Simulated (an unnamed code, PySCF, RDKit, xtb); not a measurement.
# Which structure has the formula CH8Al2Si?, part 2 of 3

Only the formula CH8Al2Si is given. Aim: find the structure of lowest free energy at 400 K, then its properties.

xtb, the unnamed code and PySCF; isolated molecules.

**7. Ranking at r2SCAN-D4/def2-SVP**

```csv
label,spin,r2SCAN-D4/def2-SVP (kcal/mol),"r2SCAN-D4/def2-SVP, relaxed (kcal/mol)",time,note
c220c,singlet,0.0,0.0,26 s,H-bridged
c170c,singlet,14.4,5.0,38 s,H-bridged
c988a,singlet,15.8,14.1,21 s,H-bridged
c988ar,singlet,8.5,18.6,15 s,
```

c220c: Bond lengths: C1–Al2 1.966 Å, C1–Si4 1.913 Å, Al3–Si4 2.447 Å, Al2–H5 1.585 Å, Al2–H6 1.758 Å, C1–H7 1.104 Å, C1–H8 1.104 Å, Si4–H9 1.499 Å, Si4–H10 1.499 Å, Al3–H11 1.585 Å, Al2–H12 1.759 Å. Some angles: Al2–C1–Si4 103.2°, C1–Si4–Al3 93.8°, C1–Al2–H5 134.9°, C1–Al2–H6 101.4°, C1–Al2–H12 101.4°. H6 bridges Al2 and Al3 (1.758 and 1.761 Å); H12 bridges Al2 and Al3 (1.759 and 1.761 Å).

c170c: Bond lengths: C1–Al2 1.951 Å, Al2–Si4 2.431 Å, Al3–Si4 2.429 Å, C1–H5 1.103 Å, C1–H6 1.102 Å, C1–H7 1.103 Å, Al3–H8 1.767 Å, Si4–H9 1.496 Å, Si4–H10 1.496 Å, Al3–H11 1.767 Å, Al3–H12 1.586 Å. Some angles: C1–Al2–Si4 152.9°, Al2–Si4–Al3 61.6°, Al2–C1–H5 111.1°, Al2–C1–H6 111.6°, Al2–C1–H7 111.1°. H8 bridges Al3 and Al2 (1.767 and 1.784 Å); H11 bridges Al3 and Al2 (1.767 and 1.784 Å).

c988a: Bond lengths: C1–Al2 1.980 Å, C1–Al3 1.980 Å, C1–Si4 1.857 Å, Al2–H5 1.576 Å, Al3–H6 1.790 Å, C1–H7 1.107 Å, Al3–H8 1.785 Å, Al3–H9 1.576 Å, Si4–H10 1.503 Å, Si4–H11 1.500 Å, Si4–H12 1.500 Å. Some angles: Al2–C1–Al3 72.5°, Al2–C1–Si4 120.3°, Al3–C1–Si4 120.2°, C1–Al2–H5 147.6°, Al2–C1–H7 114.5°, Al3–C1–H7 114.5°, Si4–C1–H7 110.4°. H6 bridges Al3 and Al2 (1.790 and 1.790 Å); H8 bridges Al3 and Al2 (1.785 and 1.785 Å).

c988ar: Bond lengths: C1–Al2 1.946 Å, C1–Al3 1.946 Å, C1–Si4 1.882 Å, Al2–H5 1.590 Å, Al2–H6 1.590 Å, C1–H7 1.110 Å, Al3–H8 1.590 Å, Al3–H9 1.590 Å, Si4–H10 1.494 Å, Si4–H11 1.500 Å, Si4–H12 1.500 Å. Some angles: Al2–C1–Al3 116.0°, Al2–C1–Si4 109.6°, Al3–C1–Si4 109.6°, C1–Al2–H5 119.9°, C1–Al2–H6 119.2°, Al2–C1–H7 105.4°, Al3–C1–H7 105.5°, Si4–C1–H7 110.6°, C1–Al3–H8 119.9°, C1–Al3–H9 119.2°.

**8. Vibrations and thermal terms**

The lowest few in one piece go on as finalists (c988ar drops out). Harmonic vibrations at r2SCAN-D4/def2-SVP test each finalist and give the zero-point energy and the thermal terms. The first, c220c:

Input file input.yaml:

```yaml
crystal:
  periodic: [false, false, false]
  atoms:
    - symbol: C
      position_ang: [1.287233, 0.358655, -0.264522]
    - symbol: Al
      position_ang: [1.448189, -1.312776, -1.287952]
    - symbol: Al
      position_ang: [-1.126957, -1.405508, -1.418557]
    - symbol: Si
      position_ang: [-0.603727, 0.624048, -0.154873]
    - symbol: H
      position_ang: [2.658464, -2.198897, -1.798560]
    - symbol: H
      position_ang: [0.156579, -2.277079, -0.585220]
    - symbol: H
      position_ang: [1.729512, 0.283040, 0.744683]
    - symbol: H
      position_ang: [1.772814, 1.213583, -0.767594]
    - symbol: H
      position_ang: [-1.018399, 1.917103, -0.790587]
    - symbol: H
      position_ang: [-1.076809, 0.648717, 1.267689]
    - symbol: H
      position_ang: [-2.189792, -2.392897, -2.056364]
    - symbol: H
      position_ang: [0.211559, -1.087868, -2.517889]
basis:
  gaussian:
    orbitals: def2-SVP
hamiltonian:
  xc: r2scan
  dispersion: d4
scf:
  lower_state_search: "off"
phonons: {}
```

Launch:

```bash
dft run input.yaml --threads 2 --pin off --max-ram 4350MiB --events-out events.jsonl --progress --plain --runs-dir runs
```

Log, cut to the lines that bear on the results:

```text
Warning: RAYON_NUM_THREADS=2 ignored (pool sized by the plan → 2); use --threads N
Functional definition: r2SCAN
  name "r2SCAN"
[...]
1204 factors; their error is unknown
[...]
mean field -22228.66658301 eV, -816.8884297941 hartree, gradient 4.2e-6 eV, S^2 0.000000; 0 other end points of the search recorded, 0 dependent functions left out
[...]
reference -22228.66659689 eV, -816.8884303044 hartree; 27, 27 occupied and 81, 81 virtual orbitals, 1204 factors
[...]
Atom 11 at     0.211559    -1.087868    -2.517889 Å, force     0.000554    -0.000111    -0.000540 eV/Å
Dipole moment:     0.064774     0.009904     0.007939 e Å
Vibrations: 41.46 276.02 353.53 370.05 412.21 444.34 467.49 506.40 520.03 539.98 599.06 600.24 678.99 729.77 767.46 870.29 918.63 921.93 922.83 1296.89 1322.02 1345.19 1377.05 1502.49 1937.20 1943.62 2181.00 2188.68 3049.95 3119.28 cm⁻¹, zero-point energy 1.996399 eV
Checks for a lower state left out: stability, starts, cluster_reference, orbital_swaps, neighbouring_geometries, increment
```

Wall time 84 s (2 threads of Intel Xeon 6975P-C (Granite Rapids), shared host).

**9. Thermal terms of the finalists**

At 400 K and 1 atm, ideal gas, rigid rotor and harmonic oscillator:

```csv
label,SMILES,spin,point group,lowest mode (cm⁻¹),zero-point (kcal/mol),G − E (kcal/mol)
c220c,[H]1[AlH]2[H][AlH]1[SiH2][CH2]2 ‡,singlet,Cs,41,46.0,17.6
c170c,[CH3][Al]12[H][AlH]([H]1)[SiH2]2 ‡,singlet,Cs,78,47.2,17.8
c988a,[SiH3][CH]1[AlH]2[H][AlH]1[H]2 ‡,singlet,Cs,108,44.3,15.8
```

‡ marks the bonded skeleton alone, with all bonds drawn single: no Lewis structure was assigned that passes a check against the bond lengths.

**10. The final energy**

Single points at CCSD(T)/def2-SVP + MP2/def2-TZVPP - MP2/def2-SVP on the refined geometries decide the order.

c220c, CCSD(T)/def2-SVP:

input.yaml: that of step 8 with these lines changed.

```diff
@@ -30,7 +30,4 @@
     orbitals: def2-SVP
-hamiltonian:
-  xc: r2scan
-  dispersion: d4
-scf:
-  lower_state_search: "off"
-phonons: {}
+correlation:
+  method: ccsd_t
+  frozen_orbitals: {Al: 5, H: 0, C: 1, Si: 5}
```

Launch:

```bash
dft run input.yaml --threads 2 --pin off --max-ram 4350MiB --events-out events.jsonl --progress --plain --runs-dir runs
```

Log, cut to the lines that bear on the results:

```text
Warning: RAYON_NUM_THREADS=2 ignored (pool sized by the plan → 2); use --threads N
Functional definition: HF
  name "HF"
[...]
1046 factors; integrals over basis functions are off by at most 1.2e-3 eV
[...]
mean field -22177.68964043 eV, -815.0150617078 hartree, gradient 1.1e-6 eV, S^2 0.000000; 0 other end points of the search recorded, 0 dependent functions left out
16 core orbitals not correlated: weight in the atoms' cores, before any rotation towards them, 1.000 or more for the frozen orbitals, at most 0.000 for the correlated occupied ones
reference -22177.68964043 eV, -815.0150617078 hartree; 11, 11 occupied and 81, 81 virtual orbitals, 1046 factors
second order -10.59191707 eV of doubles, -0.00000000 eV of singles
cycle   1  -11.85032673 eV  change    -1.3e0 eV  update   9.0e-2
[...]
cycle   8  -12.36793011 eV  change   -1.6e-5 eV  update   2.5e-5
perturbative correction -0.36907887 eV, -0.0135633984 hartree
Total energy: -22190.42664941 eV, -815.4831381545 hartree
```

It took 3.6 s on 2 threads of Intel Xeon 6975P-C (Granite Rapids), shared host.

**11. c220c at MP2/def2-TZVPP**

input.yaml: that of step 10 with these lines changed.

```diff
@@ -1 +1,3 @@
+basis:
+  gaussian: {orbitals: def2-TZVPP}
 crystal:
@@ -27,7 +29,2 @@
       position_ang: [0.211559, -1.087868, -2.517889]
-basis:
-  gaussian:
-    orbitals: def2-SVP
-correlation:
-  method: ccsd_t
-  frozen_orbitals: {Al: 5, H: 0, C: 1, Si: 5}
+correlation: {method: mp2, frozen_orbitals: {Al: 5, H: 0, C: 1, Si: 5}}
```

Launch:

```bash
dft run input.yaml --threads 2 --pin off --max-ram 4350MiB --events-out events.jsonl --progress --plain --runs-dir runs
```

Log, cut to the lines that bear on the results:

```text
Warning: RAYON_NUM_THREADS=2 ignored (pool sized by the plan → 2); use --threads N
[... 2 set-up lines as earlier in the session ...]
[...]
1542 factors; integrals over basis functions are off by at most 1.2e-3 eV
[...]
mean field -22186.27750150 eV, -815.3306597812 hartree, gradient 4.8e-6 eV, S^2 0.000000; 0 other end points of the search recorded, 0 dependent functions left out
16 core orbitals not correlated: weight in the atoms' cores, before any rotation towards them, 1.000 or more for the frozen orbitals, at most 0.000 for the correlated occupied ones
reference -22186.27750150 eV, -815.3306597812 hartree; 11, 11 occupied and 242, 242 virtual orbitals, 1542 factors
second order -13.11963640 eV of doubles, -0.00000000 eV of singles
Total energy: -22199.39713791 eV, -815.8127975262 hartree
```

Run time: 5.7 s. Hardware: 2 threads of Intel Xeon 6975P-C (Granite Rapids), shared host; peak memory 0.7 GiB.

**12. c170c at CCSD(T)/def2-SVP**

Input file input.yaml:

```yaml
crystal:
  periodic: [false, false, false]
  atoms:
    - symbol: C
      position_ang: [-1.168527, -1.581130, 1.626693]
    - symbol: Al
      position_ang: [0.501318, -0.973640, 0.821021]
    - symbol: Al
      position_ang: [2.008051, -0.971803, -1.159615]
    - symbol: Si
      position_ang: [2.604073, 0.245940, 0.855981]
    - symbol: H
      position_ang: [-0.977713, -2.173908, 2.536969]
    - symbol: H
      position_ang: [-1.749636, -2.208397, 0.931008]
    - symbol: H
      position_ang: [-1.801656, -0.727572, 1.921508]
    - symbol: H
      position_ang: [0.358371, -0.410422, -0.865896]
    - symbol: H
      position_ang: [2.598429, 1.742103, 0.831878]
    - symbol: H
      position_ang: [3.737839, -0.250695, 1.696918]
    - symbol: H
      position_ang: [1.400326, -2.227593, -0.074946]
    - symbol: H
      position_ang: [2.243883, -1.482262, -2.642940]
basis:
  gaussian: {orbitals: def2-SVP}
correlation: {method: ccsd_t, frozen_orbitals: {Al: 5, H: 0, C: 1, Si: 5}}
```

Launch:

```bash
dft run input.yaml --threads 2 --pin off --max-ram 4350MiB --events-out events.jsonl --progress --plain --runs-dir runs
```

Log, cut to the lines that bear on the results:

```text
Warning: RAYON_NUM_THREADS=2 ignored (pool sized by the plan → 2); use --threads N
[... 2 set-up lines as earlier in the session ...]
[...]
1044 factors; integrals over basis functions are off by at most 1.2e-3 eV
[...]
mean field -22177.31755127 eV, -815.0013876834 hartree, gradient 2.6e-6 eV, S^2 0.000000; 0 other end points of the search recorded, 0 dependent functions left out
16 core orbitals not correlated: weight in the atoms' cores, before any rotation towards them, 1.000 or more for the frozen orbitals, at most 0.000 for the correlated occupied ones
reference -22177.31755127 eV, -815.0013876834 hartree; 11, 11 occupied and 81, 81 virtual orbitals, 1044 factors
second order -10.61885543 eV of doubles, -0.00000000 eV of singles
cycle   1  -11.92818124 eV  change    -1.3e0 eV  update   9.0e-2
[...]
cycle   9  -12.43118785 eV  change   -3.2e-7 eV  update   9.5e-6
perturbative correction -0.37759073 eV, -0.0138762032 hartree
Total energy: -22190.12632985 eV, -815.4721016141 hartree
```

Run time: 3.9 s. Hardware: 2 threads of Intel Xeon 6975P-C (Granite Rapids), shared host.

**13. Putting it together**

Energies in kcal/mol from c220c; G adds the thermal terms to the CCSD(T)/def2-SVP + MP2/def2-TZVPP - MP2/def2-SVP energy.

```csv
label,SMILES,spin,"r2SCAN-D4/def2-SVP, relaxed",HF/def2-SVP,MP2/def2-SVP,CCSD(T)/def2-SVP + MP2/def2-TZVPP - MP2/def2-SVP,G,share at equilibrium,T1
c220c,[H]1[AlH]2[H][AlH]1[SiH2][CH2]2 ‡,singlet,0.0,0.0,0.0,0.0,0.0,100.0 %,0.012
c170c,[CH3][Al]12[H][AlH]([H]1)[SiH2]2 ‡,singlet,5.0,8.6,8.0,7.5,7.7,< 0.1 %,0.012
c988a,[SiH3][CH]1[AlH]2[H][AlH]1[H]2 ‡,singlet,14.1,11.8,11.7,12.9,11.2,< 0.1 %,0.012
```

‡ marks the bonded skeleton alone, with all bonds drawn single: no Lewis structure was assigned that passes a check against the bond lengths.

Lowest found: c220c, `[H]1[AlH]2[H][AlH]1[SiH2][CH2]2` ‡, a singlet of point group Cs. Bond lengths: C1–Al2 1.966 Å, C1–Si4 1.913 Å, Al3–Si4 2.447 Å, Al2–H5 1.585 Å, Al2–H6 1.758 Å, C1–H7 1.104 Å, C1–H8 1.104 Å, Si4–H9 1.499 Å, Si4–H10 1.499 Å, Al3–H11 1.585 Å, Al2–H12 1.759 Å. Some angles: Al2–C1–Si4 103.2°, C1–Si4–Al3 93.8°, C1–Al2–H5 134.9°, C1–Al2–H6 101.4°, C1–Al2–H12 101.4°. H6 bridges Al2 and Al3 (1.758 and 1.761 Å); H12 bridges Al2 and Al3 (1.759 and 1.761 Å).

```xyz
12

C     1.2872    0.3587   -0.2645
Al    1.4482   -1.3128   -1.2880
Al   -1.1270   -1.4055   -1.4186
Si   -0.6037    0.6240   -0.1549
H     2.6585   -2.1989   -1.7986
H     0.1566   -2.2771   -0.5852
H     1.7295    0.2830    0.7447
H     1.7728    1.2136   -0.7676
H    -1.0184    1.9171   -0.7906
H    -1.0768    0.6487    1.2677
H    -2.1898   -2.3929   -2.0564
H     0.2116   -1.0879   -2.5179
```

‡ marks the bonded skeleton alone, with all bonds drawn single: no Lewis structure was assigned that passes a check against the bond lengths.

**14. Density, orbitals and dipole (PBE0/def2-TZVPD)**

Input file input.yaml:

```yaml
crystal:
  periodic: [false, false, false]
  atoms:
    - {symbol: C, position_ang: [1.287233, 0.358655, -0.264522]}
    - {symbol: Al, position_ang: [1.448189, -1.312776, -1.287952]}
    - {symbol: Al, position_ang: [-1.126957, -1.405508, -1.418557]}
    - {symbol: Si, position_ang: [-0.603727, 0.624048, -0.154873]}
    - {symbol: H, position_ang: [2.658464, -2.198897, -1.798560]}
    - {symbol: H, position_ang: [0.156579, -2.277079, -0.585220]}
    - {symbol: H, position_ang: [1.729512, 0.283040, 0.744683]}
    - {symbol: H, position_ang: [1.772814, 1.213583, -0.767594]}
    - {symbol: H, position_ang: [-1.018399, 1.917103, -0.790587]}
    - {symbol: H, position_ang: [-1.076809, 0.648717, 1.267689]}
    - {symbol: H, position_ang: [-2.189792, -2.392897, -2.056364]}
    - {symbol: H, position_ang: [0.211559, -1.087868, -2.517889]}
basis:
  gaussian:
    orbitals: def2-TZVPD
hamiltonian:
  xc: {name: PBE0}
output: {forces: true, orbitals: {seedname: orbitals}}
```

Launch:

```bash
dft run input.yaml --threads 2 --pin off --max-ram 4350MiB --events-out events.jsonl --progress --plain --runs-dir runs
```

Log, cut to the lines that bear on the results:

```text
Warning: RAYON_NUM_THREADS=2 ignored (pool sized by the plan → 2); use --threads N
Functional definition: PBE0
  name "PBE0"
[...]
1466 factors; their error is unknown
[...]
mean field -22229.12887683 eV, -816.9054187789 hartree, gradient 6.5e-5 eV, S^2 0.000000; 0 other end points of the search recorded, 0 dependent functions left out
[...]
reference -22229.12892596 eV, -816.9054205843 hartree; 27, 27 occupied and 211, 211 virtual orbitals, 1466 factors
[...]
Atom 7 at     1.772814     1.213583    -0.767594 Å, force    -0.156546    -0.268455     0.129456 eV/Å
Atom 8 at    -1.018399     1.917103    -0.790587 Å, force     0.033500    -0.110069     0.060220 eV/Å
Atom 9 at    -1.076809     0.648717     1.267689 Å, force     0.039226     0.004465    -0.123491 eV/Å
Atom 10 at    -2.189792    -2.392897    -2.056364 Å, force     0.026694     0.032586     0.021017 eV/Å
Atom 11 at     0.211559    -1.087868    -2.517889 Å, force     0.003384     0.007377    -0.025948 eV/Å
Dipole moment:     0.058582     0.007294     0.006131 e Å
```

Run time: 6.6 s. Hardware: 2 threads of Intel Xeon 6975P-C (Granite Rapids), shared host; peak memory 0.76 GiB.

**15. Frequencies after a tight-binding relaxation (GFN2-xTB)**

Input file start.xyz:

```xyz
12
c220c
C      1.287233     0.358655    -0.264522
Al     1.448189    -1.312776    -1.287952
Al    -1.126957    -1.405508    -1.418557
Si    -0.603727     0.624048    -0.154873
H      2.658464    -2.198897    -1.798560
H      0.156579    -2.277079    -0.585220
H      1.729512     0.283040     0.744683
H      1.772814     1.213583    -0.767594
H     -1.018399     1.917103    -0.790587
H     -1.076809     0.648717     1.267689
H     -2.189792    -2.392897    -2.056364
H      0.211559    -1.087868    -2.517889
```

Launch:

```bash
xtb start.xyz --gfn 2 --ohess tight
```

Log, cut to the lines that bear on the results:

```text
[...]
         ::                     SUMMARY                     ::
         :::::::::::::::::::::::::::::::::::::::::::::::::::::
         :: total energy             -10.060307142836 Eh    ::
         :: gradient norm              0.000161434532 Eh/a0 ::
         :: HOMO-LUMO gap              3.112179220943 eV    ::
         ::.................................................::
         :: SCC energy               -10.151432410210 Eh    ::
         :: -> isotropic ES            0.052271745683 Eh    ::
         :: -> anisotropic ES          0.002780415417 Eh    ::
         :: -> anisotropic XC         -0.003637813886 Eh    ::
         :: -> dispersion             -0.008717993026 Eh    ::
         :: repulsion energy           0.091125267374 Eh    ::
         :: add. restraining           0.000000000000 Eh    ::
         :: total charge              -0.000000000000 e     ::
         :::::::::::::::::::::::::::::::::::::::::::::::::::::
[...]
          | TOTAL ENERGY              -10.060307142837 Eh   |
          | TOTAL ENTHALPY             -9.988275882104 Eh   |
          | TOTAL FREE ENERGY         -10.027397331615 Eh   |
          | GRADIENT NORM               0.000161464621 Eh/α |
[...]
```

**16. Electronic excitations (TD-B3LYP/def2-SVPD)**

An in-house driver calls PySCF's response routines at TD-B3LYP/def2-SVPD; it has no typed input.

Log:

```text
coarse grid: 10920 points
cycle   1  E = -816.9015692437  dE = -4.453e-02  |g| = 4.373e-01  |ddm| = 3.871e+00
cycle   2  E = -816.8383518720  dE =  6.322e-02  |g| = 6.162e-01  |ddm| = 1.448e+00
cycle   3  E = -816.9539905677  dE = -1.156e-01  |g| = 5.801e-02  |ddm| = 8.314e-01
cycle   4  E = -816.9552178567  dE = -1.227e-03  |g| = 1.037e-02  |ddm| = 1.221e-01
cycle   5  E = -816.9552589393  dE = -4.108e-05  |g| = 3.793e-03  |ddm| = 2.903e-02
cycle   6  E = -816.9552648319  dE = -5.893e-06  |g| = 3.990e-04  |ddm| = 8.028e-03
final grid: 89896 points
cycle   7  E = -817.0682577561  dE = -1.318e-05  |g| = 2.850e-03  |ddm| = 4.631e-02
cycle   8  E = -817.0682550966  dE =  2.660e-06  |g| = 4.156e-03  |ddm| = 9.086e-03
cycle   9  E = -817.0682600419  dE = -4.945e-06  |g| = 2.955e-04  |ddm| = 5.000e-03
cycle  10  E = -817.0682600695  dE = -2.767e-08  |g| = 6.890e-05  |ddm| = 8.082e-04
cycle  11  E = -817.0682600715  dE = -1.982e-09  |g| = 1.486e-05  |ddm| = 1.675e-04
cycle  12  E = -817.0682600716  dE = -8.868e-11  |g| = 1.858e-06  |ddm| = 3.084e-05
converged SCF energy = -817.0682600716

Static polarisability (au): isotropic 101.968, principal 80.385 110.440 115.080

Singlet excitations
state   eV       nm        f      main configurations
  1   4.7991    258.3   0.00656   H->L 0.99
  2   5.6343    220.1   0.01202   H->L+1 0.91
  3   5.6411    219.8   0.00088   H-1->L 0.99
  4   5.7750    214.7   0.06084   H->L+2 0.88
  5   6.1445    201.8   0.03872   H->L+4 0.53, H->L+3 0.41
  6   6.2111    199.6   0.09702   H->L+4 0.40, H->L+3 0.36, H-1->L+1 0.15
  7   6.4897    191.0   0.00968   H->L+5 0.79, H-2->L 0.19
  8   6.6218    187.2   0.12589   H-1->L+1 0.37, H-1->L+2 0.36, H->L+3 0.11

Triplet excitations (Tamm-Dancoff, eV): 4.3298 5.0480 5.3147
```

The roots found:

```csv
excited state,energy (eV),strength
1,4.799,0.0066
2,5.634,0.0120
3,5.641,0.0009
4,5.775,0.0608
5,6.144,0.0387
6,6.211,0.0970
7,6.490,0.0097
8,6.622,0.1259
```

**17. NMR shieldings (GIAO PBE0/pcSseg-1)**

An in-house driver calls PySCF's response routines at GIAO PBE0/pcSseg-1; it has no typed input.

Log:

```text
coarse grid: 10920 points
cycle   1  E = -816.7693069010  dE = -3.066e-02  |g| = 3.918e-01  |ddm| = 3.096e+00
cycle   2  E = -816.7356743234  dE =  3.363e-02  |g| = 5.066e-01  |ddm| = 9.457e-01
cycle   3  E = -816.8099864579  dE = -7.431e-02  |g| = 4.476e-02  |ddm| = 6.351e-01
cycle   4  E = -816.8105912458  dE = -6.048e-04  |g| = 9.052e-03  |ddm| = 6.977e-02
cycle   5  E = -816.8106083421  dE = -1.710e-05  |g| = 2.024e-03  |ddm| = 1.500e-02
cycle   6  E = -816.8106098069  dE = -1.465e-06  |g| = 3.780e-04  |ddm| = 3.854e-03
final grid: 89896 points
cycle   7  E = -816.8326047275  dE = -7.417e-06  |g| = 4.361e-03  |ddm| = 1.359e-02
cycle   8  E = -816.8325997193  dE =  5.008e-06  |g| = 6.002e-03  |ddm| = 1.034e-02
cycle   9  E = -816.8326095902  dE = -9.871e-06  |g| = 3.148e-04  |ddm| = 6.240e-03
cycle  10  E = -816.8326096094  dE = -1.921e-08  |g| = 4.763e-05  |ddm| = 4.134e-04
cycle  11  E = -816.8326096100  dE = -6.116e-10  |g| = 1.399e-05  |ddm| = 8.607e-05
converged SCF energy = -816.8326096100

GIAO shielding tensors (ppm)
atom      isotropic    diamagn.    paramagn.     s11        s22        s33       span
  0 C      204.440     254.729     -50.289    200.122    205.912    207.288      7.166
  1 Al     391.073     796.018    -404.945    302.368    331.224    539.628    237.259
  2 Al     402.908     796.443    -393.535    297.568    356.349    554.807    257.239
  3 Si     419.163     880.171    -461.008    372.545    404.102    480.843    108.299
  4 H       26.318      27.535      -1.217     22.802     23.226     32.924     10.122
  5 H       28.780      30.982      -2.202     26.963     27.620     31.757      4.794
  6 H       31.666      30.861       0.804     26.341     28.302     40.354     14.014
  7 H       31.666      30.077       1.589     26.343     28.300     40.356     14.014
  8 H       27.183      29.059      -1.876     23.682     25.180     32.686      9.003
  9 H       27.183      29.188      -2.005     23.684     25.181     32.683      8.999
 10 H       26.468      27.934      -1.466     23.330     23.352     32.722      9.392
 11 H       28.779      29.547      -0.768     26.962     27.619     31.755      4.793
```

Isotropic shieldings (absolute, not shifts):

```csv
atoms,shielding (ppm)
C1,204.4
Al2,391.1
Al3,402.9
Si4,419.2
H5,26.32
H6,28.78
H7,31.67
H8,31.67
H9,27.18
H10,27.18
H11,26.47
H12,28.78
```

**18. The cation at the same geometry (PBE0/def2-TZVPD)**

input.yaml: that of step 14 with these lines changed.

```diff
@@ -1 +1,3 @@
+basis:
+  gaussian: {orbitals: def2-TZVPD}
 crystal:
@@ -15,7 +17,4 @@
     - {symbol: H, position_ang: [0.211559, -1.087868, -2.517889]}
-basis:
-  gaussian:
-    orbitals: def2-TZVPD
-hamiltonian:
-  xc: {name: PBE0}
-output: {forces: true, orbitals: {seedname: orbitals}}
+total_charge: 1
+magnetization: {spin_polarized: true, initial_magnetization: 1}
+hamiltonian: {xc: pbe0}
```

Launch:

```bash
dft run input.yaml --threads 2 --pin off --max-ram 4350MiB --events-out events.jsonl --progress --plain --runs-dir runs
```

Log, cut to the lines that bear on the results:

```text
Warning: RAYON_NUM_THREADS=2 ignored (pool sized by the plan → 2); use --threads N
[... 2 set-up lines as earlier in the session ...]
[...]
1466 factors; their error is unknown
[...]
mean field -22220.31585230 eV, -816.5815461009 hartree, gradient 3.8e-5 eV, S^2 0.756294; 2 other end points of the search recorded, 0 dependent functions left out
reference -22220.31589321 eV, -816.5815476044 hartree; 27, 26 occupied and 211, 212 virtual orbitals, 1466 factors
Total energy: -22220.31589321 eV, -816.5815476044 hartree
```

Wall time 12 s (2 threads of Intel Xeon 6975P-C (Granite Rapids), shared host); peak memory 0.91 GiB.

Difference from the parent: 8.81 eV.

[end of part 2 of 3]
